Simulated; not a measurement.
**Si2B3: one candidate structure**

Where does Si2B3 go from the start given, La2O3 type (P321, No. 150)?

Program: an electronic-structure code. Level of theory: DFT PBE, scalar-relativistic, plane waves, PAW. These are calculated values, not measurements.

### 1 The system as given

The structure is trigonal, space group P321 (No. 150). The conventional cell has a = 3.250 Å, b = 3.250 Å, c = 5.061 Å, α = 90.00°, β = 90.00°, γ = 120.00°. Si (site symmetry 3) is surrounded by 3 B at 1.77 Å. B (site symmetry 2) has 2 B at 1.41 Å as nearest neighbours.

As a file:

```cif
data_structure
_symmetry_space_group_name_H-M 'P321'
_symmetry_Int_Tables_number 150
_cell_length_a 3.2501
_cell_length_b 3.2501
_cell_length_c 5.0612
_cell_angle_alpha 90.000
_cell_angle_beta 90.000
_cell_angle_gamma 120.000
_cell_volume 46.30
loop_
_atom_site_label
_atom_site_type_symbol
_atom_site_symmetry_multiplicity
_atom_site_Wyckoff_symbol
_atom_site_fract_x
_atom_site_fract_y
_atom_site_fract_z
_atom_site_occupancy
Si1 Si 2 d 0.33333 0.66667 0.25000 1
B1 B 3 e 0.25000 0.25000 0.00000 1
```

### 2 Quick check of gap, pressure and forces

input.yaml reads:

```yaml
crystal:
  lattice:
    - [3.2500796483, 0.0, 0.0]
    - [-1.6250398242, 2.8146515397, 0.0]
    - [0.0, 0.0, 5.0611926438]
  atoms:
    - { symbol: Si, position: [0.3333333333, 0.6666666667, 0.25] }
    - { symbol: Si, position: [0.6666666667, 0.3333333333, 0.75] }
    - { symbol: B, position: [0.25, 0.25, 0.0] }
    - { symbol: B, position: [0.75, 0.0, 0.0] }
    - { symbol: B, position: [0.0, 0.75, 0.0] }
basis:
  ecutwfc: 420
kpoints:
  mp_grid: { grid: [6, 6, 4] }
hamiltonian:
  xc: pbe
scf:
  occupations: { method: gaussian, width: 0.1 }
  lower_state_search: "off"
output:
  forces: true
  stress: true
  eigenvalues: true
```

Run with:

```
> dft run input.yaml --threads 1 --pin off --max-ram 2560MiB --backend cpu --events-out ev --progress --plain --runs-dir out
```

What it wrote, shortened:

```text
Warning: RAYON_NUM_THREADS=1 ignored (pool sized by the plan → 1); use --threads N
[...]
Pseudopotentials: kind: paw
Pseudopotential: Si, paw, valence charge 4, recommended cutoff 420 eV (normal), Si.paw
Pseudopotential: B, paw, valence charge 3, recommended cutoff 420 eV (normal), B.paw
Functional definition: PBE
[...]
Crystal: 5 atoms, lattice volume = 46.299 Å³
Basis set: ecut = 420 eV, 905 PW (Γ), exchange–correlation on 48×48×72 points (8 copies of the dense FFT grid, shifted against one another)
Bands: 14, of which v1, the nominal top of the filled ones, is band 9 counted from 1 (8 counted from 0)
Symmetry: 6 space group operations
Space group: P321 (ITA 150), of the structure as read, at distance tolerance 3.6e-5 Å
[...]
Entropy (-TS):   -0.017270 eV (-3.454 meV/atom)
Fermi energy:    10.471417 eV
[...]
--- Forces (eV/Å), atoms counted from 1 ---
  atom   1  Si     0.00000000    -0.00000000    11.59660054
  atom   2  Si     0.00000000     0.00000000   -11.59660054
  atom   3  B      4.16053612     7.20625995     0.00000000
  atom   4  B     -8.32107224    -0.00000000     0.00000000
  atom   5  B      4.16053612    -7.20625995    -0.00000000
[...]
--- Stress (GPa, compression-positive) ---
      120.364885       0.000000       0.000000
        0.000000     120.364885       0.000000
       -0.000000       0.000000      87.698689
  P = ⅓ Tr σ = 109.4762 GPa (1094.762 kbar)
--- Band table (eV; the first three rows and the last of 24) ---
  k-point 0: bands = ["-7.1061", "-0.6247", "2.3920", "3.8592", "5.4622", "5.4622", "10.0000", "10.2785", "10.2785", "13.3954", "13.3954", "13.9110", "17.9344", "17.9344"]
[...]
```

Run time: 1.2 s. Hardware: 1 thread of Intel Xeon 6975P-C (Granite Rapids), shared host; peak memory 0.33 GiB.

The probe gives pressure 109.5 GPa, largest force 11.60 eV/Å, gap on this mesh none (metal). With stress or forces this large, a rough relaxation on a coarse mesh goes ahead of the careful one.

### 3 A loose first relaxation

Edit input.yaml of step 2 so:

```diff
@@ -24 +24,6 @@
   eigenvalues: true
+relax:
+  adjacent_minimum: "off"
+  f_tol: 0.04
+  max_steps: 70
+  cell: { stress_tol: 0.4 }
```

Run with:

```
> dft run input.yaml --threads 1 --pin off --max-ram 2560MiB --backend cpu --events-out ev --progress --plain --runs-dir out
```

What it wrote:

```text
Warning: RAYON_NUM_THREADS=1 ignored (pool sized by the plan → 1); use --threads N
Engine: dft, x86_64-unknown-linux-gnu
Pseudopotentials: kind: paw
Pseudopotential: Si, paw, valence charge 4, recommended cutoff 420 eV (normal), Si.paw
Pseudopotential: B, paw, valence charge 3, recommended cutoff 420 eV (normal), B.paw
Functional definition: PBE
  parameter kappa = 0.804
  parameter beta = 0.06672455060314922
  exchange = pbe_x(kappa = kappa, mu = beta*pi^2/3)
  correlation = pbe_c(beta = beta)
Crystal: 5 atoms, lattice volume = 46.299 Å³
Basis set: ecut = 420 eV, 905 PW (Γ), exchange–correlation on 48×48×72 points (8 copies of the dense FFT grid, shifted against one another)
Bands: 14, of which v1, the nominal top of the filled ones, is band 9 counted from 1 (8 counted from 0)
Symmetry: 6 space group operations
Space group: P321 (ITA 150), of the structure as read, at distance tolerance 3.6e-5 Å
k-points: 24 of 144 (time reversal used)
Non-local potential: Si, projectors of the file, l = 0: 2, l = 1: 2, l = 2: 2
Non-local potential: B, projectors of the file, l = 0: 2, l = 1: 2, l = 2: 1
PAW form: soft (Blöchl's): semilocal exchange-correlation on the pseudo side does not see the compensation charge
PAW one-centre angular grid: Si, 110 points (default); XC on 64 Gauss nodes
PAW one-centre angular grid: B, 110 points (default); XC on 64 Gauss nodes
Initial density: superposition of atomic densities (neutral atoms: chi_scale 0, normalization atom), corrected by the library's trained network
Initial wavefunctions: pseudopotential atomic-orbital guess
Functional: x = pbe(κ = 0.804, μ = 0.2195149727645171), c = pbe(β = 0.06672455060314922)
SCF iter   1: F=—  HF=-1726.463518 eV  |F-HF|=—  |Δ(HF+E_count)|=         —  Δρ=1.71e-2  dr2=3.42e-1  ethr=1.77e-3  ⟨swp⟩=6.1  Hψ=2296  notcnv=0
preconditioner: auto → none  [metal: Δε(μ)=0.065 eV  Ē_g=10.792 eV  σ=0.100 eV  W_gap=0.34  n_scr=8 (ndim 8)  ℏωp=22.5 eV  f_vac=0.000  D(μ)=3.33/eV (n_scr^D=34)  sad-step TF]
SCF iter   2: F=—  HF=-1726.438203 eV  |F-HF|=—  |Δ(HF+E_count)|=   2.53e-2  Δρ=1.16e-2  dr2=1.72e-1  ethr=1.77e-3  ⟨swp⟩=1.0  Hψ=528  notcnv=0
SCF iter   3: F=—  HF=-1726.406721 eV  |F-HF|=—  |Δ(HF+E_count)|=   3.15e-2  Δρ=1.62e-3  dr2=3.29e-3  ethr=1.01e-3  ⟨swp⟩=2.9  Hψ=555  notcnv=0  defer=3
SCF iter   4: F=—  HF=-1726.406348 eV  |F-HF|=—  |Δ(HF+E_count)|=   3.73e-4  Δρ=8.92e-4  dr2=9.29e-4  ethr=1.93e-5  ⟨swp⟩=2.4  Hψ=532  notcnv=0  defer=8
SCF iter   5: F=—  HF=-1726.406221 eV  |F-HF|=—  |Δ(HF+E_count)|=   1.27e-4  Δρ=3.56e-4  dr2=1.32e-4  ethr=5.47e-6  ⟨swp⟩=1.0  Hψ=310  notcnv=0  defer=8
SCF iter   6: F=—  HF=-1726.406198 eV  |F-HF|=—  |Δ(HF+E_count)|=   2.30e-5  Δρ=7.92e-5  dr2=7.36e-6  ethr=7.76e-7  ⟨swp⟩=2.1  Hψ=447  notcnv=0  defer=8
SCF iter   7: F=—  HF=-1726.406204 eV  |F-HF|=—  |Δ(HF+E_count)|=   6.21e-6  Δρ=9.36e-6  dr2=9.08e-8  ethr=5.88e-10  ⟨swp⟩=9.4  Hψ=2109  notcnv=0
SCF iter   8: F=-1726.406204 eV  HF=-1726.406204 eV  |F-HF|=2.58e-10  |Δ(HF+E_count)|=   1.02e-8  Δρ=8.17e-7  dr2=4.31e-10  ethr=5.34e-10  ⟨swp⟩=3.0  Hψ=1187  notcnv=0
SCF 1 converged in 8 iterations: F = -1726.406204 eV  dr2 = 4.31e-10
relax step   1: F+E_penalty+E_count = -1726.40620387 eV  Δ(F+E_penalty+E_count) = +0.000e0 eV  max|allowed force component| = 1.160e1 eV/Å  Δτ_max = 0.0000 Å  P = +109.476 GPa  Ω = 46.299 Å³  (8 SCF iters, dr2 threshold 1.00e-7 eV, accepted)
Crystal: 5 atoms, lattice volume = 49.893 Å³
Basis set: ecut = 420 eV, 953 PW (Γ), exchange–correlation on 48×48×72 points (8 copies of the dense FFT grid, shifted against one another)
Initial density: handed on by an earlier stage of this run
Initial wavefunctions: those handed on with the density
SCF iter   1: F=—  HF=-1731.571817 eV  |F-HF|=—  |Δ(HF+E_count)|=         —  Δρ=3.77e-2  dr2=1.82e0  ethr=3.10e-3  ⟨swp⟩=6.2  Hψ=2099  notcnv=0
preconditioner: auto → none  [metal: Δε(μ)=0.059 eV  Ē_g=10.050 eV  σ=0.100 eV  W_gap=0.30  n_scr=8 (ndim 8)  ℏωp=21.7 eV  f_vac=0.000  D(μ)=2.02/eV (n_scr^D=22)]
SCF iter   2: F=—  HF=-1731.143894 eV  |F-HF|=—  |Δ(HF+E_count)|=   4.28e-1  Δρ=1.11e-2  dr2=6.59e-2  ethr=3.10e-3  ⟨swp⟩=3.1  Hψ=820  notcnv=0  defer=25
SCF iter   3: F=—  HF=-1731.119299 eV  |F-HF|=—  |Δ(HF+E_count)|=   2.46e-2  Δρ=3.71e-3  dr2=1.10e-2  ethr=3.88e-4  ⟨swp⟩=2.4  Hψ=625  notcnv=0  defer=25
SCF iter   4: F=—  HF=-1731.116891 eV  |F-HF|=—  |Δ(HF+E_count)|=   2.41e-3  Δρ=1.01e-3  dr2=2.17e-4  ethr=6.48e-5  ⟨swp⟩=2.6  Hψ=502  notcnv=0  defer=25
SCF iter   5: F=—  HF=-1731.116877 eV  |F-HF|=—  |Δ(HF+E_count)|=   1.45e-5  Δρ=1.28e-4  dr2=3.95e-6  ethr=1.28e-6  ⟨swp⟩=2.2  Hψ=529  notcnv=0  defer=25
SCF iter   6: F=-1731.116879 eV  HF=-1731.116879 eV  |F-HF|=2.37e-8  |Δ(HF+E_count)|=   1.77e-6  Δρ=1.48e-5  dr2=5.66e-8  ethr=2.94e-9  ⟨swp⟩=10.5  Hψ=2009  notcnv=0
SCF 2 converged in 6 iterations: F = -1731.116879 eV  dr2 = 5.66e-8
relax step   2: F+E_penalty+E_count = -1731.11687856 eV  Δ(F+E_penalty+E_count) = -4.711e0 eV  max|allowed force component| = 6.942e0 eV/Å  Δτ_max = 0.1105 Å  P = +58.040 GPa  Ω = 49.893 Å³  energy of the carried Pulay correction = -3.867e-3 eV  (6 SCF iters, dr2 threshold 5.00e-7 eV, accepted)
Crystal: 5 atoms, lattice volume = 53.362 Å³
Basis set: ecut = 420 eV, 1007 PW (Γ), exchange–correlation on 48×48×72 points (8 copies of the dense FFT grid, shifted against one another)
SCF iter   1: F=—  HF=-1734.176339 eV  |F-HF|=—  |Δ(HF+E_count)|=         —  Δρ=3.31e-2  dr2=1.62e0  ethr=3.10e-3  ⟨swp⟩=5.8  Hψ=2045  notcnv=0
preconditioner: auto → none  [metal: Δε(μ)=0.134 eV  Ē_g=9.512 eV  σ=0.100 eV  W_gap=0.48  n_scr=8 (ndim 8)  ℏωp=21.0 eV  f_vac=0.000  D(μ)=1.81/eV (n_scr^D=20)]
SCF iter   2: F=—  HF=-1734.176714 eV  |F-HF|=—  |Δ(HF+E_count)|=   3.75e-4  Δρ=2.74e-2  dr2=1.76e0  ethr=3.10e-3  ⟨swp⟩=3.1  Hψ=910  notcnv=0  defer=24
SCF iter   3: F=—  HF=-1733.798695 eV  |F-HF|=—  |Δ(HF+E_count)|=   3.78e-1  Δρ=6.40e-3  dr2=1.63e-2  ethr=3.10e-3  ⟨swp⟩=2.7  Hψ=696  notcnv=0  defer=26
SCF iter   4: F=—  HF=-1733.793325 eV  |F-HF|=—  |Δ(HF+E_count)|=   5.37e-3  Δρ=1.16e-3  dr2=3.49e-4  ethr=9.59e-5  ⟨swp⟩=2.7  Hψ=594  notcnv=0  defer=26
SCF iter   5: F=—  HF=-1733.793306 eV  |F-HF|=—  |Δ(HF+E_count)|=   1.89e-5  Δρ=2.43e-4  dr2=1.39e-5  ethr=2.05e-6  ⟨swp⟩=2.0  Hψ=493  notcnv=0  defer=26
SCF iter   6: F=-1733.793309 eV  HF=-1733.793309 eV  |F-HF|=1.20e-7  |Δ(HF+E_count)|=   2.76e-6  Δρ=2.87e-5  dr2=4.15e-7  ethr=2.94e-9  ⟨swp⟩=8.6  Hψ=2246  notcnv=0
SCF 3 converged in 6 iterations: F = -1733.793309 eV  dr2 = 4.15e-7
relax step   3: F+E_penalty+E_count = -1733.79330910 eV  Δ(F+E_penalty+E_count) = -2.676e0 eV  max|allowed force component| = 3.066e0 eV/Å  Δτ_max = 0.1477 Å  P = +20.612 GPa  Ω = 53.362 Å³  energy of the carried Pulay correction = -7.336e-3 eV  (6 SCF iters, dr2 threshold 5.00e-7 eV, accepted)
[... from here on, the SCF cycles and remarks between the steps are left out ...]
relax step   4: F+E_penalty+E_count = -1734.41940834 eV  Δ(F+E_penalty+E_count) = -6.261e-1 eV  max|allowed force component| = 3.564e-1 eV/Å  Δτ_max = 0.1619 Å  P = -10.497 GPa  Ω = 60.077 Å³  energy of the carried Pulay correction = -1.342e-2 eV  (7 SCF iters, dr2 threshold 5.00e-7 eV, accepted)
relax step   5: F+E_penalty+E_count = -1734.60934107 eV  Δ(F+E_penalty+E_count) = -1.899e-1 eV  max|allowed force component| = 3.131e-1 eV/Å  Δτ_max = 0.0387 Å  P = -4.020 GPa  Ω = 55.919 Å³  energy of the carried Pulay correction = -9.744e-3 eV  (6 SCF iters, dr2 threshold 5.00e-7 eV, accepted)
relax step   6: F+E_penalty+E_count = -1734.70779786 eV  Δ(F+E_penalty+E_count) = -9.846e-2 eV  max|allowed force component| = 3.301e-1 eV/Å  Δτ_max = 0.0492 Å  P = +1.394 GPa  Ω = 52.553 Å³  energy of the carried Pulay correction = -6.549e-3 eV  (6 SCF iters, dr2 threshold 5.00e-7 eV, accepted)
relax step   7: F+E_penalty+E_count = -1734.76703614 eV  Δ(F+E_penalty+E_count) = -5.924e-2 eV  max|allowed force component| = 2.453e-1 eV/Å  Δτ_max = 0.0447 Å  P = +3.794 GPa  Ω = 50.661 Å³  energy of the carried Pulay correction = -4.657e-3 eV  (6 SCF iters, dr2 threshold 5.00e-7 eV, accepted)
relax step   8: F+E_penalty+E_count = -1734.79369034 eV  Δ(F+E_penalty+E_count) = -2.665e-2 eV  max|allowed force component| = 3.818e-2 eV/Å  Δτ_max = 0.0190 Å  P = +0.133 GPa  Ω = 51.581 Å³  energy of the carried Pulay correction = -5.585e-3 eV  (6 SCF iters, dr2 threshold 5.00e-7 eV, accepted)
relax step   9: F+E_penalty+E_count = -1734.79305417 eV  Δ(F+E_penalty+E_count) = +6.362e-4 eV  max|allowed force component| = 3.453e-2 eV/Å  Δτ_max = 0.0054 Å  P = +0.039 GPa  Ω = 51.450 Å³  energy of the carried Pulay correction = -5.455e-3 eV  (6 SCF iters, dr2 threshold 5.00e-7 eV, rejected (line search))
relax step  10: F+E_penalty+E_count = -1734.79562285 eV  Δ(F+E_penalty+E_count) = -1.933e-3 eV  max|allowed force component| = 1.684e-2 eV/Å  Δτ_max = 0.0015 Å  P = +0.004 GPa  Ω = 51.570 Å³  energy of the carried Pulay correction = -5.575e-3 eV  (6 SCF iters, accepted)
Initial wavefunctions: pseudopotential atomic-orbital guess (no wavefunctions were taken with the density)
iter 1 solved again at ethr=1.83e-7 eV; its pass at ethr=3.10e-3 eV (dr2=3.10e-5 eV) is discarded
SCF iter   1: F=—  HF=-1734.805007 eV  |F-HF|=—  |Δ(HF+E_count)|=         —  Δρ=3.19e-4  dr2=5.46e-6  ethr=1.83e-7  ⟨swp⟩=3.0  Hψ=2990  notcnv=0
preconditioner: auto → none  [metal: Δε(μ)=0.052 eV  Ē_g=9.668 eV  σ=0.100 eV  W_gap=0.28  n_scr=8 (ndim 8)  ℏωp=21.3 eV  f_vac=0.000  D(μ)=0.91/eV (n_scr^D=2)]
SCF iter   2: F=—  HF=-1734.805017 eV  |F-HF|=—  |Δ(HF+E_count)|=   9.85e-6  Δρ=1.62e-4  dr2=1.33e-6  ethr=3.21e-8  ⟨swp⟩=2.0  Hψ=538  notcnv=0
SCF iter   3: F=—  HF=-1734.805025 eV  |F-HF|=—  |Δ(HF+E_count)|=   7.72e-6  Δρ=8.74e-6  dr2=4.47e-8  ethr=7.84e-9  ⟨swp⟩=2.0  Hψ=532  notcnv=0
iter 4 did not close the SCF: its close was put off for the readings that it lacked (scf_convergence_deferred on its scf_iter line)
SCF iter   4: F=-1734.805025 eV  HF=-1734.805025 eV  |F-HF|=1.75e-9  |Δ(HF+E_count)|=   8.16e-9  Δρ=1.74e-6  dr2=2.52e-9  ethr=2.63e-10  ⟨swp⟩=2.5  Hψ=477  notcnv=0
iter 5 did not close the SCF: its close was put off for the readings that it lacked (scf_convergence_deferred on its scf_iter line)
SCF iter   5: F=-1734.805025 eV  HF=-1734.805025 eV  |F-HF|=8.87e-12  |Δ(HF+E_count)|=  2.70e-10  Δρ=3.55e-7  dr2=4.46e-11  ethr=1.48e-11  ⟨swp⟩=2.3  Hψ=493  notcnv=0
SCF iter   6: F=-1734.805025 eV  HF=-1734.805025 eV  |F-HF|=6.82e-13  |Δ(HF+E_count)|=  6.14e-12  Δρ=5.51e-8  dr2=5.39e-13  ethr=1.00e-12  ⟨swp⟩=2.3  Hψ=1087  notcnv=0
SCF 11 converged in 6 iterations: F = -1734.805025 eV  dr2 = 5.39e-13
relax step  11: F+E_penalty+E_count = -1734.80502490 eV  Δ(F+E_penalty+E_count) = -9.402e-3 eV  max|allowed force component| = 1.710e-2 eV/Å  Δτ_max = 0.0000 Å  P = +0.181 GPa  Ω = 51.570 Å³  stress off target by 3.92e-1 GPa  SCF on the basis re-selected at this cell (its energy is not comparable with the rows above)  (6 SCF iters)
basis re-selected at this cell: Δ(F+E_penalty+E_count) = -9.402e-3 eV, ΔP = +0.177 GPa vs the last step (what re-selecting the basis moved, of the pressure what is left beyond the Pulay correction that the steps carried, after the strain that the cell walked since its last selection, with what the two solves' SCF thresholds leave and, on support functions, any second-order correction that the steps lacked; it is no measure of the basis error at this ecutwfc). This SCF's stress stands 3.92e-1 GPa from its target on what of the cell is left free (relax.cell.stress_tol is 4.00e-1 GPa) and its largest allowed force component is 1.71e-2 eV/Å (relax.f_tol is 4.00e-2 eV/Å): within both
SCF converged after 6 iterations
Free energy (F): -1734.805025 eV
Harris-Foulkes:  -1734.805025 eV  (|F-HF|=6.82e-13)
Internal energy: -1734.800468 eV  (E = F + TS)
E sigma→0 (E₀):  -1734.802746 eV
Entropy (-TS):   -0.004557 eV (-0.911 meV/atom)
Fermi energy:    10.128632 eV
--- Per-component energies (eV) ---
  E_band       = 64.279728
  E_kinetic    = 225.199556
  E_local      = -99.538842  (includes V_loc(G=0)·N_el)
  E_nonlocal   = 86.178040
  E_hartree    = 36.668381
  E_xc         = -207.202917
  E_vxc        = -208.702171  (∫ρ·V_xc dr)
  E_paw        = -1260.525663  (= ΣΔE_a)
  E_vpaw       = -12.193624  (= ΣTr[D̂ρ^β])
  E_aug_tail   = 0.000004  (compensation charges beyond the density's cutoff)
  E_ewald      = -515.579027
  E_smearing   = -0.004557  (= −TS)
  E_closure    = 0.000000  (closes the sum)
  Σ components = -1734.805025   (vs F -1734.805025, Δ=0.00e0)
--- Forces (eV/Å), atoms counted from 1 ---
  atom   1  Si     0.00000000    -0.00000000     0.01710376
  atom   2  Si     0.00000000     0.00000000    -0.01710376
  atom   3  B     -0.00422867    -0.00732426    -0.00000000
  atom   4  B      0.00845733     0.00000000     0.00000000
  atom   5  B     -0.00422867     0.00732426     0.00000000
  max |Σ_I F_I| component: 2.07e-16 eV/Å
--- Stress (GPa, compression-positive) ---
        0.074837       0.000000       0.000000
       -0.000000       0.074837       0.000000
        0.000000       0.000000       0.392446
  P = ⅓ Tr σ = 0.1807 GPa (1.807 kbar)
--- Band table (eV; the first three rows and the last of 24) ---
  k-point 0: bands = ["-5.4817", "0.4644", "0.5961", "5.8760", "6.8621", "6.8621", "8.3256", "10.1439", "10.1439", "12.6520", "12.6520", "13.8307", "13.8307", "15.7021"]
  k-point 1: bands = ["-5.2725", "-1.5399", "3.1594", "5.8658", "6.9146", "6.9529", "8.4199", "10.0700", "10.5549", "11.4724", "12.0943", "12.3024", "13.4986", "13.9775"]
  k-point 2: bands = ["-4.9891", "-2.4579", "5.1079", "5.7151", "7.0104", "7.0104", "8.7485", "9.5758", "10.4538", "10.4538", "11.3124", "11.3124", "13.5018", "13.5018"]
  k-point 23: bands = ["-0.8555", "-0.8555", "-0.6934", "2.4063", "2.4063", "4.3026", "9.9818", "9.9818", "11.1454", "11.3969", "12.1417", "12.1417", "15.6241", "15.6241"]
--- Relaxed structure (10 steps of the walk, 9 accepted, 1 SCFs on fresh bases) ---
  F+E_penalty+E_count = -1734.80502490 eV   max|allowed force component| = 1.710e-2 eV/Å   (the final SCF, on the basis selected at the relaxed cell)
  cell:  # Å, volume = 51.5698 Å³
    - [3.461031544886737, 3.074117633359998e-11, 1.5804895780761684e-32]
    - [-1.730515772469991, 2.9973412411558455, 1.101842677880468e-32]
    - [2.461220367420664e-32, 3.4022752137873874e-32, 4.9711163652713815]
  atoms:
    - { symbol: Si, position: [0.33333333333333326, 0.6666666666666666, 0.3583505398395016] }
    - { symbol: Si, position: [0.6666666666666669, 0.33333333333333326, 0.6416494601604985] }
    - { symbol: B, position: [0.3034617638712082, 0.30346176387120816, 2.741999521558393e-19] }
    - { symbol: B, position: [0.6965382361287918, -1.1174085699647636e-18, 2.7419995215583926e-19] }
    - { symbol: B, position: [-3.506118606743597e-51, 0.6965382361287917, 2.741999521558392e-19] }
```

Wall time 12 s (1 thread of Intel Xeon 6975P-C (Granite Rapids), shared host); peak memory 0.35 GiB.

Step by step:

```
step  E - E(step 1) (eV/cell)  largest force component (eV/Å)  pressure (GPa)  volume (Å³)
   1                   0.0000                         11.5966          109.48        46.30
   2                  -4.7107                          6.9421           58.04        49.89
   3                  -7.3871                          3.0658           20.61        53.36
   4                  -8.0132                          0.3564          -10.50        60.08
   5                  -8.2031                          0.3131           -4.02        55.92
   6                  -8.3016                          0.3301            1.39        52.55
   7                  -8.3608                          0.2453            3.79        50.66
   8                  -8.3875                          0.0382            0.13        51.58
   9                  -8.3869                          0.0345            0.04        51.45
  10                  -8.3894                          0.0168            0.00        51.57
  11                  -8.3988                          0.0171            0.18        51.57
```

Step 1 is the start. Step 11 repeats the geometry before it on a plane-wave basis chosen anew for that cell, so its energy need not be comparable with the rows above. Step 9 was tried and not accepted.

|  | before | after | change |
| --- | --- | --- | --- |
| a (Å) | 3.250 | 3.461 | +6.5 % |
| b (Å) | 3.250 | 3.461 | +6.5 % |
| c (Å) | 5.061 | 4.971 | -1.8 % |
| volume (Å³/atom) | 9.26 | 10.31 | +11.4 % |
| shortest distance (Å) | 1.407 | 1.819 | +29.3 % |
| space group (0.01 Å) | P321 | P321 | same |

The run keeps the 6 symmetry operations of the start, so it could not have lowered the symmetry.

[end of part 1 of 3]
